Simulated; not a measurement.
# TiPb3O: a trial structure relaxed, part 2 of 3

The task: take a trial cell of TiPb3O to zero force and stress.

DFT PBE, scalar-relativistic, plane waves, PAW. Earlier steps stand in the parts before.

## (4) Relaxation on the finer mesh

The end of the coarse run is made exact in the group found at a tolerance of 0.06 Å and reduced to its primitive cell.

Input file input.yaml:

```yaml
crystal:
  lattice:
    - [5.4031558681, 0.0, 0.0]
    - [0.0, 5.4031558681, 0.0]
    - [0.0, 0.0, 5.4031558681]
  atoms:
    - { symbol: Ti, position: [0.5, 0.5, 0.5], spin: 0.4 }
    - { symbol: Pb, position: [0.5, 0.5, 0.0] }
    - { symbol: Pb, position: [0.0, 0.5, 0.5] }
    - { symbol: Pb, position: [0.5, 0.0, 0.5] }
    - { symbol: O, position: [0.0, 0.0, 0.0], spin: 1.4 }
basis:
  ecutwfc: 420
kpoints:
  mp_grid: { grid: [8, 8, 8] }
hamiltonian:
  xc: pbe
scf:
  occupations: { method: gaussian, width: 0.1 }
output:
  forces: true
  stress: true
  eigenvalues: true
  populations: true
magnetization:
  spin_polarized: true
relax:
  adjacent_minimum: "off"
  f_tol: 0.01
  max_steps: 80
  cell: { stress_tol: 0.05 }
```

Run with:

```console
dft run input.yaml --threads 1 --pin off --max-ram 2560MiB --backend cpu --events-out ev --progress --plain --runs-dir out
```

What it wrote:

```text
Warning: RAYON_NUM_THREADS=1 ignored (pool sized by the plan → 1); use --threads N
Engine: dft, x86_64-unknown-linux-gnu
Pseudopotentials: kind: paw
Pseudopotential: Ti, paw, valence charge 12, recommended cutoff 420 eV (normal), Ti.paw
Pseudopotential: Pb, paw, valence charge 14, recommended cutoff 420 eV (normal), Pb.paw
Pseudopotential: O, paw, valence charge 6, recommended cutoff 420 eV (normal), O.paw
Functional definition: PBE
  parameter kappa = 0.804
  parameter beta = 0.06672455060314922
  exchange = pbe_x(kappa = kappa, mu = beta*pi^2/3)
  correlation = pbe_c(beta = beta)
Crystal: 5 atoms, lattice volume = 157.740 Å³
Basis set: ecut = 420 eV, 3071 PW (Γ), exchange–correlation on 80×80×80 points (8 copies of the dense FFT grid, shifted against one another)
Bands: 38, of which v1, the nominal top of the filled ones, is band 30 counted from 1 (29 counted from 0)
Symmetry: 48 space group operations
Space group: Pm-3m (ITA 221), of the structure as read, at distance tolerance 5.4e-5 Å
Magnetic group: BNS 221.92 (UNI 1594), of the structure as read, at distance tolerance 5.4e-5 Å
k-points: 35 of 512
Non-local potential: Ti, projectors of the file, l = 0: 3, l = 1: 2, l = 2: 3, l = 3: 1
Non-local potential: Pb, projectors of the file, l = 0: 2, l = 1: 2, l = 2: 2, l = 3: 2
Non-local potential: O, projectors of the file, l = 0: 2, l = 1: 2, l = 2: 1
PAW form: soft (Blöchl's): semilocal exchange-correlation on the pseudo side does not see the compensation charge
PAW one-centre angular grid: Ti, 590 points (default); XC on 64 Gauss nodes
PAW one-centre angular grid: Pb, 590 points (default); XC on 64 Gauss nodes
PAW one-centre angular grid: O, 110 points (default); XC on 64 Gauss nodes
Starting moments: Σ|m| = 1.8 μB on 2 of 5 sites
Initial wavefunctions: pseudopotential atomic-orbital guess
Functional: x = pbe(κ = 0.804, μ = 0.2195149727645171), c = pbe(β = 0.06672455060314922)
SCF iter   1: F=—  HF=-38782.709201 eV  |F-HF|=—  |Δ(HF+E_count)|=         —  Δρ=7.96e-2 (↑5.18e-2 ↓7.96e-2)  dr2=6.09e1  dr2_m=7.02e-1  M=2.998 μB ∫|m|=3.016 μB  β_m=0.30  ethr=3.10e-3  ⟨swp⟩=8.7  Hψ=12275  notcnv=0  defer=2
Mixer restart at iter 1: flushing history
preconditioner: auto → Kerker (q_TF=auto, 2.322 Å⁻¹)  [metal: Δε(μ)=0.007 eV  Ē_g=13.282 eV  σ=0.100 eV  W_gap=0.04  n_scr=26 (ndim 8)  ℏωp=21.3 eV  f_vac=0.003  D(μ)=2.87/eV (n_scr^D=18)]
spin=Collinear: Kerker preconditioning applied to the charge; magnetization (m = ρ↑ − ρ↓) channel mixes plain (no charge-response kernel on spin).
SCF iter   2: F=—  HF=-38783.568775 eV  |F-HF|=—  |Δ(HF+E_count)|=   8.60e-1  Δρ=4.48e-2 (↑2.73e-2 ↓4.48e-2)  dr2=2.50e1  dr2_m=5.12e-1  M=2.837 μB ∫|m|=2.901 μB  β_m=0.48  ethr=3.10e-3  ⟨swp⟩=3.7  Hψ=6274  notcnv=0  defer=147
SCF iter   3: F=—  HF=-38779.906862 eV  |F-HF|=—  |Δ(HF+E_count)|=    3.66e0  Δρ=1.52e-2 (↑1.50e-2 ↓1.52e-2)  dr2=3.07e0  dr2_m=2.52e-2  M=2.344 μB ∫|m|=2.514 μB  β_m=0.67  ethr=3.10e-3  ⟨swp⟩=3.9  Hψ=6507  notcnv=0  defer=104
SCF iter   4: F=—  HF=-38780.188192 eV  |F-HF|=—  |Δ(HF+E_count)|=   2.81e-1  Δρ=1.76e-2 (↑7.21e-3 ↓1.76e-2)  dr2=7.18e-1  dr2_m=1.44e-1  M=1.862 μB ∫|m|=2.055 μB  β_m=0.84  ethr=3.10e-3  ⟨swp⟩=2.1  Hψ=5673  notcnv=0  defer=111
SCF iter   5: F=—  HF=-38780.742547 eV  |F-HF|=—  |Δ(HF+E_count)|=   5.54e-1  Δρ=5.69e-3 (↑4.57e-3 ↓5.69e-3)  dr2=1.29e-1  dr2_m=2.50e-2  M=1.678 μB ∫|m|=1.847 μB  β_m=0.92  ethr=1.20e-3  ⟨swp⟩=3.1  Hψ=4940  notcnv=0  defer=119
SCF iter   6: F=—  HF=-38780.706322 eV  |F-HF|=—  |Δ(HF+E_count)|=         —  Δρ=5.40e-3 (↑1.63e-3 ↓5.40e-3)  dr2=7.03e-2  dr2_m=1.21e-2  M=1.692 μB ∫|m|=1.827 μB  β_m=0.92  ethr=2.15e-4  ⟨swp⟩=2.4  Hψ=4411  notcnv=0  defer=122
Mixer restart at iter 6: flushing history
SCF iter   7: F=—  HF=-38780.742239 eV  |F-HF|=—  |Δ(HF+E_count)|=   3.59e-2  Δρ=3.03e-3 (↑3.03e-3 ↓2.07e-3)  dr2=2.26e-2  dr2_m=5.53e-3  M=1.719 μB ∫|m|=1.854 μB  β_m=0.96  ethr=1.17e-4  ⟨swp⟩=2.1  Hψ=5227  notcnv=0  defer=121
SCF iter   8: F=—  HF=-38780.737680 eV  |F-HF|=—  |Δ(HF+E_count)|=   4.56e-3  Δρ=6.96e-4 (↑6.39e-4 ↓6.96e-4)  dr2=3.53e-3  dr2_m=1.09e-4  M=1.691 μB ∫|m|=1.831 μB  β_m=0.93  ethr=3.76e-5  ⟨swp⟩=2.0  Hψ=5574  notcnv=0  defer=121
SCF iter   9: F=—  HF=-38780.738001 eV  |F-HF|=—  |Δ(HF+E_count)|=   3.20e-4  Δρ=9.71e-4 (↑5.55e-4 ↓9.71e-4)  dr2=1.95e-3  dr2_m=5.49e-4  M=1.665 μB ∫|m|=1.804 μB  β_m=0.92  ethr=5.89e-6  ⟨swp⟩=2.0  Hψ=5173  notcnv=0  defer=121
SCF iter  10: F=—  HF=-38780.738850 eV  |F-HF|=—  |Δ(HF+E_count)|=   8.49e-4  Δρ=1.74e-4 (↑1.11e-4 ↓1.74e-4)  dr2=1.55e-4  dr2_m=1.10e-5  M=1.663 μB ∫|m|=1.800 μB  β_m=0.96  ethr=3.25e-6  ⟨swp⟩=2.0  Hψ=4610  notcnv=0  defer=121
SCF iter  11: F=—  HF=-38780.738928 eV  |F-HF|=—  |Δ(HF+E_count)|=   7.84e-5  Δρ=1.73e-4 (↑7.13e-5 ↓1.73e-4)  dr2=8.55e-5  dr2_m=6.61e-6  M=1.661 μB ∫|m|=1.797 μB  β_m=0.97  ethr=2.59e-7  ⟨swp⟩=2.0  Hψ=3983  notcnv=0  defer=121
SCF iter  12: F=—  HF=-38780.739015 eV  |F-HF|=—  |Δ(HF+E_count)|=   8.74e-5  Δρ=3.73e-5 (↑3.73e-5 ↓2.13e-5)  dr2=7.25e-6  dr2_m=1.69e-7  M=1.660 μB ∫|m|=1.796 μB  β_m=0.98  ethr=1.42e-7  ⟨swp⟩=2.0  Hψ=3980  notcnv=0  defer=121
SCF iter  13: F=—  HF=-38780.739021 eV  |F-HF|=—  |Δ(HF+E_count)|=   5.59e-6  Δρ=1.93e-5 (↑1.93e-5 ↓1.22e-5)  dr2=2.27e-6  dr2_m=1.29e-7  M=1.660 μB ∫|m|=1.796 μB  β_m=0.99  ethr=1.21e-8  ⟨swp⟩=2.0  Hψ=3882  notcnv=0  defer=122
SCF iter  14: F=—  HF=-38780.739021 eV  |F-HF|=—  |Δ(HF+E_count)|=   4.25e-7  Δρ=6.50e-6 (↑6.50e-6 ↓6.39e-6)  dr2=4.06e-7  dr2_m=7.45e-9  M=1.660 μB ∫|m|=1.796 μB  β_m=1.00  ethr=3.78e-9  ⟨swp⟩=2.0  Hψ=4695  notcnv=0  defer=123
SCF iter  15: F=—  HF=-38780.739021 eV  |F-HF|=—  |Δ(HF+E_count)|=   4.68e-8  Δρ=2.30e-6 (↑2.30e-6 ↓2.10e-6)  dr2=4.86e-8  dr2_m=4.83e-10  M=1.660 μB ∫|m|=1.796 μB  β_m=1.00  ethr=6.76e-10  ⟨swp⟩=1.9  Hψ=2937  notcnv=0  defer=123
SCF iter  16: F=-38780.739021 eV  HF=-38780.739021 eV  |F-HF|=4.87e-9  |Δ(HF+E_count)|=  7.71e-10  Δρ=1.75e-6 (↑5.65e-7 ↓1.75e-6)  dr2=6.43e-9  dr2_m=1.63e-9  M=1.660 μB ∫|m|=1.796 μB  ethr=8.11e-11  ⟨swp⟩=9.9  Hψ=13573  notcnv=0
SCF 1 converged in 16 iterations: F = -38780.739021 eV  dr2 = 6.43e-9
relax step   1: F+E_penalty+E_count = -38780.73902139 eV  Δ(F+E_penalty+E_count) = +0.000e0 eV  max|allowed force component| = 9.792e-29 eV/Å  Δτ_max = 0.0000 Å  P = -0.080 GPa  Ω = 157.740 Å³  (16 SCF iters, dr2 threshold 1.00e-7 eV, accepted)
Crystal: 5 atoms, lattice volume = 157.347 Å³
Initial density: handed on by an earlier stage of this run
Starting moments: Σ|m| = 1.8 μB on 2 of 5 sites; this step starts from the density that it was given
Initial wavefunctions: those handed on with the density
iter 1 solved again at ethr=2.67e-7 eV; its pass at ethr=3.10e-3 eV (dr2=1.60e-4 eV) is discarded
SCF iter   1: F=—  HF=-38780.739277 eV  |F-HF|=—  |Δ(HF+E_count)|=         —  Δρ=1.21e-4 (↑7.02e-5 ↓1.21e-4)  dr2=1.35e-4  dr2_m=1.62e-6  M=1.660 μB ∫|m|=1.795 μB  β_m=0.65  ethr=2.67e-7  ⟨swp⟩=2.9  Hψ=13086  notcnv=0
preconditioner: auto → Kerker (q_TF=auto, 2.225 Å⁻¹)  [metal: Δε(μ)=0.013 eV  Ē_g=13.570 eV  σ=0.100 eV  W_gap=0.07  n_scr=26 (ndim 8)  ℏωp=21.3 eV  f_vac=0.037  D(μ)=6.29/eV (n_scr^D=56)]
spin=Collinear: Kerker preconditioning applied to the charge; magnetization (m = ρ↑ − ρ↓) channel mixes plain (no charge-response kernel on spin).
SCF iter   2: F=—  HF=-38780.739323 eV  |F-HF|=—  |Δ(HF+E_count)|=   4.58e-5  Δρ=5.99e-5 (↑5.99e-5 ↓5.07e-5)  dr2=7.01e-5  dr2_m=4.91e-7  M=1.661 μB ∫|m|=1.796 μB  β_m=0.65  ethr=2.25e-7  ⟨swp⟩=2.0  Hψ=3952  notcnv=0
SCF iter   3: F=—  HF=-38780.739330 eV  |F-HF|=—  |Δ(HF+E_count)|=   6.76e-6  Δρ=3.95e-5 (↑3.95e-5 ↓3.76e-5)  dr2=2.71e-5  dr2_m=7.40e-7  M=1.660 μB ∫|m|=1.796 μB  β_m=0.82  ethr=1.17e-7  ⟨swp⟩=2.0  Hψ=3096  notcnv=0
SCF iter   4: F=—  HF=-38780.739323 eV  |F-HF|=—  |Δ(HF+E_count)|=   7.00e-6  Δρ=4.43e-5 (↑1.96e-5 ↓4.43e-5)  dr2=4.32e-6  dr2_m=1.09e-6  M=1.660 μB ∫|m|=1.796 μB  β_m=0.91  ethr=4.51e-8  ⟨swp⟩=2.0  Hψ=3648  notcnv=0
SCF iter   5: F=—  HF=-38780.739328 eV  |F-HF|=—  |Δ(HF+E_count)|=   5.08e-6  Δρ=9.64e-6 (↑7.11e-6 ↓9.64e-6)  dr2=4.97e-7  dr2_m=1.67e-8  M=1.660 μB ∫|m|=1.795 μB  β_m=0.96  ethr=7.19e-9  ⟨swp⟩=2.0  Hψ=4783  notcnv=0
SCF iter   6: F=—  HF=-38780.739328 eV  |F-HF|=—  |Δ(HF+E_count)|=   1.74e-7  Δρ=4.33e-6 (↑4.33e-6 ↓2.56e-6)  dr2=9.71e-8  dr2_m=4.48e-9  M=1.660 μB ∫|m|=1.795 μB  β_m=0.98  ethr=8.28e-10  ⟨swp⟩=2.0  Hψ=3949  notcnv=0
SCF iter   7: F=—  HF=-38780.739328 eV  |F-HF|=—  |Δ(HF+E_count)|=   1.30e-7  Δρ=4.61e-6 (↑1.67e-6 ↓4.61e-6)  dr2=6.44e-8  dr2_m=7.84e-9  M=1.660 μB ∫|m|=1.795 μB  β_m=0.99  ethr=1.62e-10  ⟨swp⟩=2.0  Hψ=4776  notcnv=0
SCF iter   8: F=—  HF=-38780.739328 eV  |F-HF|=—  |Δ(HF+E_count)|=   1.62e-8  Δρ=1.75e-6 (↑4.95e-7 ↓1.75e-6)  dr2=6.66e-9  dr2_m=1.37e-9  M=1.660 μB ∫|m|=1.795 μB  β_m=0.99  ethr=1.07e-10  ⟨swp⟩=2.0  Hψ=3848  notcnv=0
SCF iter   9: F=—  HF=-38780.739328 eV  |F-HF|=—  |Δ(HF+E_count)|=  1.46e-11  Δρ=5.60e-7 (↑5.60e-7 ↓3.81e-7)  dr2=2.71e-9  dr2_m=2.41e-11  M=1.660 μB ∫|m|=1.795 μB  β_m=1.00  ethr=1.11e-11  ⟨swp⟩=2.0  Hψ=4779  notcnv=0
SCF iter  10: F=—  HF=-38780.739328 eV  |F-HF|=—  |Δ(HF+E_count)|=   4.35e-9  Δρ=2.42e-6 (↑9.69e-7 ↓2.42e-6)  dr2=2.95e-8  dr2_m=1.96e-9  M=1.660 μB ∫|m|=1.795 μB  β_m=1.00  ethr=4.52e-12  ⟨swp⟩=2.0  Hψ=4770  notcnv=0
SCF iter  11: F=-38780.739328 eV  HF=-38780.739328 eV  |F-HF|=1.03e-9  |Δ(HF+E_count)|=   1.11e-9  Δρ=5.00e-7 (↑1.73e-7 ↓5.00e-7)  dr2=1.13e-9  dr2_m=7.94e-11  M=1.660 μB ∫|m|=1.795 μB  ethr=4.52e-12  ⟨swp⟩=2.3  Hψ=6778  notcnv=0
SCF 2 converged in 11 iterations: F = -38780.739328 eV  dr2 = 1.13e-9
relax step   2: F+E_penalty+E_count = -38780.73932804 eV  Δ(F+E_penalty+E_count) = -3.066e-4 eV  max|allowed force component| = 4.213e-29 eV/Å  Δτ_max = 0.0000 Å  P = +0.013 GPa  Ω = 157.347 Å³  energy of the carried Pulay correction = +2.241e-4 eV  (11 SCF iters, dr2 threshold 1.59e-8 eV, accepted)
Initial wavefunctions: pseudopotential atomic-orbital guess (no wavefunctions were taken with the density)
iter 1 solved again at ethr=2.14e-7 eV; its pass at ethr=3.10e-3 eV (dr2=1.28e-4 eV) is discarded
SCF iter   1: F=—  HF=-38780.739072 eV  |F-HF|=—  |Δ(HF+E_count)|=         —  Δρ=1.15e-5 (↑5.72e-6 ↓1.15e-5)  dr2=3.94e-7  dr2_m=3.57e-8  M=1.660 μB ∫|m|=1.795 μB  β_m=0.65  ethr=2.14e-7  ⟨swp⟩=3.2  Hψ=18640  notcnv=0
preconditioner: auto → Kerker (q_TF=auto, 2.225 Å⁻¹)  [metal: Δε(μ)=0.009 eV  Ē_g=13.568 eV  σ=0.100 eV  W_gap=0.05  n_scr=26 (ndim 8)  ℏωp=21.3 eV  f_vac=0.038  D(μ)=6.29/eV (n_scr^D=56)]
spin=Collinear: Kerker preconditioning applied to the charge; magnetization (m = ρ↑ − ρ↓) channel mixes plain (no charge-response kernel on spin).
SCF iter   2: F=—  HF=-38780.739075 eV  |F-HF|=—  |Δ(HF+E_count)|=   2.93e-6  Δρ=5.29e-6 (↑4.95e-6 ↓5.29e-6)  dr2=1.07e-7  dr2_m=9.62e-10  M=1.660 μB ∫|m|=1.795 μB  β_m=0.38  ethr=6.57e-10  ⟨swp⟩=2.1  Hψ=4501  notcnv=0
SCF iter   3: F=—  HF=-38780.739075 eV  |F-HF|=—  |Δ(HF+E_count)|=   1.06e-7  Δρ=2.92e-6 (↑2.20e-6 ↓2.92e-6)  dr2=2.25e-8  dr2_m=1.30e-9  M=1.660 μB ∫|m|=1.795 μB  β_m=0.69  ethr=1.79e-10  ⟨swp⟩=2.0  Hψ=3914  notcnv=0
SCF iter   4: F=—  HF=-38780.739075 eV  |F-HF|=—  |Δ(HF+E_count)|=   7.31e-8  Δρ=3.60e-6 (↑7.74e-7 ↓3.60e-6)  dr2=3.31e-8  dr2_m=5.42e-9  M=1.660 μB ∫|m|=1.795 μB  β_m=0.84  ethr=3.75e-11  ⟨swp⟩=2.0  Hψ=3936  notcnv=0
SCF iter   5: F=—  HF=-38780.739075 eV  |F-HF|=—  |Δ(HF+E_count)|=   1.34e-8  Δρ=1.04e-6 (↑3.21e-7 ↓1.04e-6)  dr2=5.63e-9  dr2_m=3.27e-10  M=1.660 μB ∫|m|=1.795 μB  β_m=0.92  ethr=3.75e-11  ⟨swp⟩=2.0  Hψ=3940  notcnv=0
SCF iter   6: F=—  HF=-38780.739075 eV  |F-HF|=—  |Δ(HF+E_count)|=  3.20e-10  Δρ=6.02e-7 (↑1.44e-7 ↓6.02e-7)  dr2=1.48e-9  dr2_m=1.00e-10  M=1.660 μB ∫|m|=1.795 μB  β_m=0.84  ethr=9.39e-12  ⟨swp⟩=1.9  Hψ=2832  notcnv=0
SCF iter   7: F=—  HF=-38780.739075 eV  |F-HF|=—  |Δ(HF+E_count)|=  2.91e-11  Δρ=1.54e-7 (↑5.21e-8 ↓1.54e-7)  dr2=1.11e-10  dr2_m=5.92e-12  M=1.660 μB ∫|m|=1.795 μB  β_m=0.92  ethr=2.47e-12  ⟨swp⟩=2.0  Hψ=2962  notcnv=0
SCF iter   8: F=—  HF=-38780.739075 eV  |F-HF|=—  |Δ(HF+E_count)|=  1.46e-11  Δρ=3.17e-8 (↑2.93e-8 ↓3.17e-8)  dr2=7.28e-12  dr2_m=5.82e-13  M=1.660 μB ∫|m|=1.795 μB  β_m=0.96  ethr=1.00e-12  ⟨swp⟩=1.4  Hψ=2706  notcnv=0
SCF iter   9: F=-38780.739075 eV  HF=-38780.739075 eV  |F-HF|=3.64e-11  |Δ(HF+E_count)|=    0.00e0  Δρ=5.86e-8 (↑5.86e-8 ↓4.96e-8)  dr2=2.63e-11  dr2_m=9.85e-13  M=1.660 μB ∫|m|=1.795 μB  ethr=1.00e-12  ⟨swp⟩=3.5  Hψ=8892  notcnv=0
SCF 3 converged in 9 iterations: F = -38780.739075 eV  dr2 = 2.63e-11
relax step   3: F+E_penalty+E_count = -38780.73907493 eV  Δ(F+E_penalty+E_count) = +2.531e-4 eV  max|allowed force component| = 2.555e-29 eV/Å  Δτ_max = 0.0000 Å  P = +0.011 GPa  Ω = 157.347 Å³  stress off target by 1.05e-2 GPa  SCF on the basis re-selected at this cell (its energy is not comparable with the rows above)  (9 SCF iters)
basis re-selected at this cell: Δ(F+E_penalty+E_count) = +2.531e-4 eV, ΔP = -0.002 GPa vs the last step (what re-selecting the basis moved, of the pressure what is left beyond the Pulay correction that the steps carried, after the strain that the cell walked since its last selection, with what the two solves' SCF thresholds leave and, on support functions, any second-order correction that the steps lacked; it is no measure of the basis error at this ecutwfc). This SCF's stress stands 1.05e-2 GPa from its target on what of the cell is left free (relax.cell.stress_tol is 5.00e-2 GPa) and its largest allowed force component is 2.56e-29 eV/Å (relax.f_tol is 1.00e-2 eV/Å): within both
SCF converged after 9 iterations
Magnetization: 1.6596 μB (30.8298 up, 29.1702 down)
Absolute magnetization: 1.7927 μB (∫|ρ↑−ρ↓|, with the PAW one-centre terms)
Spin contamination: 0.1116 ħ² per cell (⟨S²⟩ above its minimum at these occupations)
Per-site moments (μB) at R_I (Å): [(0.26369360427943206, 1.1134745597115923), (0.007868306629758313, 1.1134745597115923), (0.007868306629758423, 1.1134745597115923), (0.007868306629758444, 1.1134745597115923), (1.2423398792733595, 1.5746908237015447)]
Free energy (F): -38780.739075 eV
Harris-Foulkes:  -38780.739075 eV  (|F-HF|=3.64e-11)
Internal energy: -38780.707619 eV  (E = F + TS)
E sigma→0 (E₀):  -38780.723347 eV
Entropy (-TS):   -0.031456 eV (-6.291 meV/atom)
Fermi energy:    6.227812 eV
--- Per-component energies (eV) ---
  E_band       = -525.327589
  E_kinetic    = 1308.457937
  E_local      = -5779.527800  (includes V_loc(G=0)·N_el)
  E_nonlocal   = 1107.410172
  E_hartree    = 2330.886698
  E_xc         = -827.637877
  E_vxc        = -605.694207  (∫ρ·V_xc dr)
  E_paw        = -32426.152853  (= ΣΔE_a)
  E_vpaw       = -1217.749764  (= ΣTr[D̂ρ^β])
  E_aug_tail   = 0.002501  (compensation charges beyond the density's cutoff)
  E_ewald      = -4494.146397
  E_smearing   = -0.031456  (= −TS)
  E_closure    = 0.000000  (closes the sum)
  Σ components = -38780.739075   (vs F -38780.739075, Δ=0.00e0)
--- Forces (eV/Å), atoms counted from 1 ---
  atom   1  Ti    -0.00000000    -0.00000000     0.00000000
  atom   2  Pb    -0.00000000    -0.00000000    -0.00000000
  atom   3  Pb     0.00000000     0.00000000    -0.00000000
  atom   4  Pb    -0.00000000     0.00000000    -0.00000000
  atom   5  O      0.00000000     0.00000000    -0.00000000
  max |Σ_I F_I| component: 5.08e-29 eV/Å
--- Stress (GPa, compression-positive) ---
        0.010522       0.000000      -0.000000
        0.000000       0.010522       0.000000
       -0.000000       0.000000       0.010522
  P = ⅓ Tr σ = 0.0105 GPa (0.105 kbar)
--- Band table (eV; the first three rows and the last of 70) ---
  k-point 0 ↑: bands = ["-50.2209", "-26.5543", "-26.5543", "-26.5543", "-10.4223", "-10.3544", "-10.3544", "-10.3544", "-10.3453", "-10.3453", "-10.3353", "-10.3059", "-10.3059", "-10.2831", "-10.2831", "-10.2831", "-10.2484", "-10.1413", "-10.1413", "-10.1413", "-3.2411", "-0.8911", "-0.8911", "3.9411", "3.9411", "3.9411", "5.1978", "5.1978", "5.1978", "7.2180", "7.2180", "7.2180", "8.7339", "8.7339", "8.7339", "8.7899", "8.7899", "10.3408"]
  k-point 1 ↑: bands = ["-50.2208", "-26.5559", "-26.5544", "-26.5544", "-10.4167", "-10.3531", "-10.3471", "-10.3471", "-10.3448", "-10.3419", "-10.3351", "-10.3058", "-10.3009", "-10.2844", "-10.2825", "-10.2825", "-10.2514", "-10.1487", "-10.1487", "-10.1412", "-3.1828", "-0.9774", "-0.8856", "3.9762", "3.9762", "4.0099", "5.1108", "5.2114", "5.2114", "7.0460", "7.0460", "7.2186", "8.5267", "8.5901", "8.8229", "8.8494", "8.8494", "10.1667"]
  k-point 2 ↑: bands = ["-50.2207", "-26.5597", "-26.5544", "-26.5544", "-10.4030", "-10.3495", "-10.3443", "-10.3390", "-10.3327", "-10.3278", "-10.3278", "-10.3056", "-10.2879", "-10.2842", "-10.2798", "-10.2798", "-10.2600", "-10.1700", "-10.1700", "-10.1412", "-3.0203", "-1.2058", "-0.8723", "4.0668", "4.0668", "4.1810", "4.9357", "5.2569", "5.2569", "6.6707", "6.6707", "7.2202", "8.0031", "8.1670", "8.8308", "9.0915", "9.0915", "10.0330"]
  k-point 34 ↓: bands = ["-49.9691", "-26.3114", "-26.3114", "-26.3114", "-10.3372", "-10.3340", "-10.3340", "-10.3340", "-10.2898", "-10.2898", "-10.2898", "-10.2757", "-10.2757", "-10.2264", "-10.2264", "-10.2264", "-10.1812", "-10.1812", "-10.1812", "-8.3836", "-1.3720", "-1.3720", "-1.3720", "2.6627", "4.1302", "4.1302", "4.1302", "5.6548", "5.6548", "6.5321", "6.5321", "6.5321", "9.0632", "9.0632", "9.0632", "11.3263", "11.3263", "11.3263"]
--- Relaxed structure (2 steps of the walk, 2 accepted, 1 SCFs on fresh bases) ---
  F+E_penalty+E_count = -38780.73907493 eV   max|allowed force component| = 2.555e-29 eV/Å   (the final SCF, on the basis selected at the relaxed cell)
  cell:  # Å, volume = 157.3472 Å³
    - [5.398664531934993, 0.0, -4.81482486096809e-35]
    - [0.0, 5.398664531934993, 8.024708101613482e-36]
    - [1.6049416203226965e-35, 8.024708101613482e-36, 5.398664531934993]
  atoms:
    - { symbol: Ti, position: [0.5, 0.5, 0.5] }
    - { symbol: Pb, position: [0.5, 0.5, 3.945033498063135e-38] }
    - { symbol: Pb, position: [-1.763662034428217e-37, 0.5, 0.5] }
    - { symbol: Pb, position: [0.5, -2.6803021707428834e-37, 0.5] }
    - { symbol: O, position: [3.5366065006165843e-36, 1.1997543049991957e-36, -9.978614142159654e-38] }
--- Löwdin populations: 5 sites ---
  site symbol       q [e]    m [muB]
     0     Ti     11.5350     0.3813
     1     Pb     13.9160    -0.0066
     2     Pb     13.9160    -0.0066
     3     Pb     13.9160    -0.0066
     4      O      6.5131     1.2954
  spilling = 0.003399 (of n_electrons = 60.000000)
```

It took 92 s on 1 thread of Intel Xeon Platinum 8488C (Sapphire Rapids), shared host; peak memory 0.72 GiB.

The steps of the relaxation:

| step | E - E(step 1) (eV/cell) | largest force component (eV/Å) | pressure (GPa) | volume (Å³) |
| --- | --- | --- | --- | --- |
| 1 | 0.0000 | 0.0000 | -0.08 | 157.74 |
| 2 | -0.0003 | 0.0000 | 0.01 | 157.35 |
| 3 | -0.0001 | 0.0000 | 0.01 | 157.35 |

Step 1 is the start. Step 3 repeats the geometry before it on a plane-wave basis chosen anew for that cell, so its energy need not be comparable with the rows above.

|  | before | after | change |
| --- | --- | --- | --- |
| a (Å) | 5.403 | 5.399 | -0.1 % |
| b (Å) | 5.403 | 5.399 | -0.1 % |
| c (Å) | 5.403 | 5.399 | -0.1 % |
| volume (Å³/atom) | 31.55 | 31.47 | -0.2 % |
| shortest distance (Å) | 2.702 | 2.699 | -0.1 % |
| space group (0.01 Å) | Pm-3m | Pm-3m | same |

Forces and stress were held to the start's 48 operations: a distortion of lower symmetry was not tested.

Per atom:

```
atom  moment in the atom's sphere (μB)  Löwdin electrons
 Ti1                              0.26             11.53
 Pb2                              0.01             13.92
 Pb3                              0.01             13.92
 Pb4                              0.01             13.92
  O5                              1.24              6.51
```

The Löwdin counts miss 0.20 of the 60 electrons, which the atomic orbitals do not span, so they are no charges.

[end of part 2 of 3]
